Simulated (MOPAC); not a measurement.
**CH4ClFSSn (SMILES C[S][SnH]([F])[Cl]): PM6-D3H4**

Aim: the vertical ionisation energy of CH4ClFSSn at PM6-D3H4, from 2 runs. 

The results are computed with MOPAC 23.2.5.

1 further run of the same task is left out (set aside as unsound or not needed).

## 1. The molecule

The species is CH4ClFSSn (9 atoms), meant as a singlet with charge 0. As SMILES, `C[S][SnH]([F])[Cl]`. The shape was relaxed beforehand at PM6-D3H4. This is one conformer, not always the lowest.

Bond lengths: C1–S2 1.817 Å, S2–Sn3 2.405 Å, Sn3–F4 1.979 Å, Sn3–Cl5 2.337 Å, C1–H6 1.115 Å, C1–H7 1.113 Å, C1–H8 1.113 Å, Sn3–H9 1.678 Å. Some angles: C1–S2–Sn3 102.5°, S2–Sn3–F4 105.0°, S2–Sn3–Cl5 109.1°, F4–Sn3–Cl5 98.6°, S2–C1–H6 106.3°, S2–C1–H7 110.3°, S2–C1–H8 110.4°, S2–Sn3–H9 118.3°, F4–Sn3–H9 110.6°, Cl5–Sn3–H9 113.2°.

## 2. The harmonic vibrations at PM6-D3H4

The input, calc.mop:

```
PM6-D3H4 FORCE THERMO(298,398,100) AUX(PRECISION=9) THREADS=1
CH4ClFSSn frequencies

C      0.563212 +1    -1.380339 +1    -0.827343 +1
S      1.126220 +1    -0.680895 +1     0.751967 +1
Sn    -0.339899 +1     1.203631 +1     1.040895 +1
F     -2.167991 +1     0.458223 +1     0.898638 +1
Cl    -0.332314 +1     2.484199 +1    -0.914014 +1
H      1.206634 +1    -2.269914 +1    -1.023614 +1
H     -0.500908 +1    -1.698808 +1    -0.751046 +1
H      0.690226 +1    -0.638670 +1    -1.647296 +1
H     -0.185284 +1     2.124461 +1     2.434968 +1
```

On the command line:

```bash
$ mopac calc.mop
```

calc.out:

```text
MOPAC v23.2.5
PM6-D3H4 CALCULATION RESULTS
[...]
           Empirical Formula: C H4 S Sn F Cl  =     9 atoms
      MOLECULAR POINT GROUP   :   C1
[...]
 DIPOLE           X         Y         Z       TOTAL
 POINT-CHG.     3.641    -0.923    -0.430     3.780
 HYBRID        -1.366    -0.435     0.096     1.437
 SUM            2.275    -1.358    -0.334     2.670
          GRADIENT NORM =   0.06810
[...]
          ZERO POINT ENERGY      28.998 KCAL/MOL
[...]
 FREQUENCY            29.54         C 1 -- S 2         +29.9% (999.0%)      0.0%
[...]
 FREQUENCY            91.95         C 1 -- H 8         +26.2% (400.1%)     56.7%
[...]
 FREQUENCY          2509.60         Sn3 -- H 9        +100.0% (100.0%)    100.0%
[...]
 FREQUENCY          2648.76         C 1 -- H 6         +60.3% ( 80.7%)     99.2%
[...]
 FREQUENCY          2650.37         C 1 -- H 8         +60.8% ( 81.0%)     99.1%
[...]
 FREQUENCY          2829.78         C 1 -- H 6         +34.5% ( 55.1%)     97.9%
[...]
   TEMP. (K)   PARTITION FUNCTION   H.O.F.    ENTHALPY  HEAT CAPACITY ENTROPY
                                   KCAL/MOL   CAL/MOLE    CAL/K/MOL  CAL/K/MOL
 298.00  VIB.     0.8803D+03                  3627.2512    20.1295    25.6457
         ROT.     0.5098D+06                   888.2803     2.9808    29.0963
         INT.     0.4488D+09                  4515.5315    23.1103    54.7420
         TRA.     0.3182D+28                  1480.4672     4.9680    42.0828
         TOT.                      -91.385    5995.9986    28.0783    96.8249
 298.00  VIB.     0.8803D+03                  3627.2512    20.1295    25.6457
         ROT.     0.5098D+06                   888.2803     2.9808    29.0963
[...]
           FORCE CONSTANT IN CARTESIAN COORDINATES (Millidynes/A)
    ATOM   CHEMICAL       X               Y               Z
   NUMBER   SYMBOL  FORCE CONSTANT  FORCE CONSTANT  FORCE CONSTANT
      1       C        4.495957        5.835541        5.695880
      2       S        3.621740        2.975869        0.340841
      3      Sn        5.456682        3.868342        3.382474
      4       F        0.953409        0.593894        2.149609
      5      Cl        0.646826        0.538858        1.126788
      6       H        0.943171        3.821669        0.594831
      7       H        1.085624        1.339597        2.959857
      8       H        1.091184        1.329798        2.966069
      9       H        3.449038        0.416486        0.159032
[...]
 * JOB ENDED NORMALLY *
[...]
```

It took 0.46 s on 1 thread of Intel Xeon Platinum 8259CL at 2.50GHz (Skylake/Cascade Lake), shared host.

## 3. The doublet cation: a single-point energy at PM6-D3H4

The input, run.mop:

```
PM6-D3H4 CHARGE=1 UHF 1SCF DISP AUX(PRECISION=6) T=10M THREADS=1
job CH4ClFSSn

C      0.563212 +1    -1.380339 +1    -0.827343 +1
S      1.126220 +1    -0.680895 +1     0.751967 +1
Sn    -0.339899 +1     1.203631 +1     1.040895 +1
F     -2.167991 +1     0.458223 +1     0.898638 +1
Cl    -0.332314 +1     2.484199 +1    -0.914014 +1
H      1.206634 +1    -2.269914 +1    -1.023614 +1
H     -0.500908 +1    -1.698808 +1    -0.751046 +1
H      0.690226 +1    -0.638670 +1    -1.647296 +1
H     -0.185284 +1     2.124461 +1     2.434968 +1
```

On the command line:

```bash
$ mopac run.mop
```

run.out:

```text
MOPAC v23.2.5
PM6-D3H4 CALCULATION RESULTS
[...]
           Empirical Formula: C H4 S Sn F Cl  =     9 atoms
      MOLECULAR POINT GROUP   :   C1
[...]
     SCF FIELD WAS ACHIEVED
[...]
                              SUM =        119.31128 KCAL/MOL = FINAL HEAT OF FORMATION
          TOTAL ENERGY            =      -1143.85530 EV
          ELECTRONIC ENERGY       =      -3078.89215 EV
          CORE-CORE REPULSION     =       1935.03685 EV
          COSMO AREA              =        151.15 SQUARE ANGSTROMS
          COSMO VOLUME            =        151.12 CUBIC ANGSTROMS
          IONIZATION POTENTIAL    =         15.317340 EV
          ALPHA SOMO LUMO (EV)    =        -15.352 -6.605
          BETA  SOMO LUMO (EV)    =        -15.317 -8.629
          NO. OF ALPHA ELECTRONS  =         16
          NO. OF BETA  ELECTRONS  =         15
          MOLECULAR WEIGHT        =        221.2440         POINT GROUP:  C1
[...]
                             CARTESIAN COORDINATES
   1    C        0.563212000    -1.380339000    -0.827343000
   2    S        1.126220000    -0.680895000     0.751967000
   3   Sn       -0.339899000     1.203631000     1.040895000
   4    F       -2.167991000     0.458223000     0.898638000
   5   Cl       -0.332314000     2.484199000    -0.914014000
   6    H        1.206634000    -2.269914000    -1.023614000
   7    H       -0.500908000    -1.698808000    -0.751046000
   8    H        0.690226000    -0.638670000    -1.647296000
   9    H       -0.185284000     2.124461000     2.434968000
           Empirical Formula: C H4 S Sn F Cl  =     9 atoms
      MOLECULAR POINT GROUP   :   C1
[...]
              NET ATOMIC CHARGES AND DIPOLE CONTRIBUTIONS
  ATOM NO.   TYPE          CHARGE      No. of ELECS.   s-Pop       p-Pop       d-Pop
    1          C          -0.558545        4.5585     1.13248     3.42607
    2          S           0.324064        5.6759     1.92275     3.58187     0.17131
    3         Sn           1.254427        2.7456     1.19111     1.55447
    4          F          -0.460830        7.4608     1.97972     5.48111
    5         Cl          -0.318321        7.3183     1.99774     5.31824     0.00234
    6          H           0.239970        0.7600     0.76003
    7          H           0.246808        0.7532     0.75319
    8          H           0.243273        0.7567     0.75673
    9          H           0.029154        0.9708     0.97085
 DIPOLE           X         Y         Z       TOTAL
 POINT-CHG.     6.147    -4.310     2.781     8.006
 HYBRID         0.099    -1.170    -1.104     1.612
 SUM            6.247    -5.481     1.676     8.477
[...]
                    (S**2)  =    0.763021
[...]
 * JOB ENDED NORMALLY *
[...]
```

It took 0.08 s on 1 thread of Intel Xeon Platinum 8259CL at 2.50GHz (Skylake/Cascade Lake), shared host.

## 4. Results

At PM6-D3H4:

| quantity | value |
| --- | --- |
| run 2, PM6-D3H4: heat of formation | -91.4 kcal/mol |
| run 2, PM6-D3H4: lowest harmonic wavenumber | 30 cm⁻¹ |
| run 2, PM6-D3H4: highest harmonic wavenumber | 2830 cm⁻¹ |
| run 2, PM6-D3H4: zero-point energy | 121.3 kJ/mol |
| doublet cation: total energy | -42.03591 Eh |
| doublet cation: HOMO energy (over α and β) | -15.32 eV |
| doublet cation: LUMO energy (over α and β) | -8.63 eV |
| doublet cation: dispersion energy | -4.17 kJ/mol |
| doublet cation: heat of formation | 119.3 kcal/mol |
| doublet cation: ⟨S²⟩ | 0.763 |
| vertical ionisation energy (to the doublet cation) | 9.137 eV |

In words: The vertical ionisation energy comes to 9.14 eV (882 kJ/mol). All 21 modes (run 2, PM6-D3H4) are real, though the softest (30 cm⁻¹) is within numerical noise.
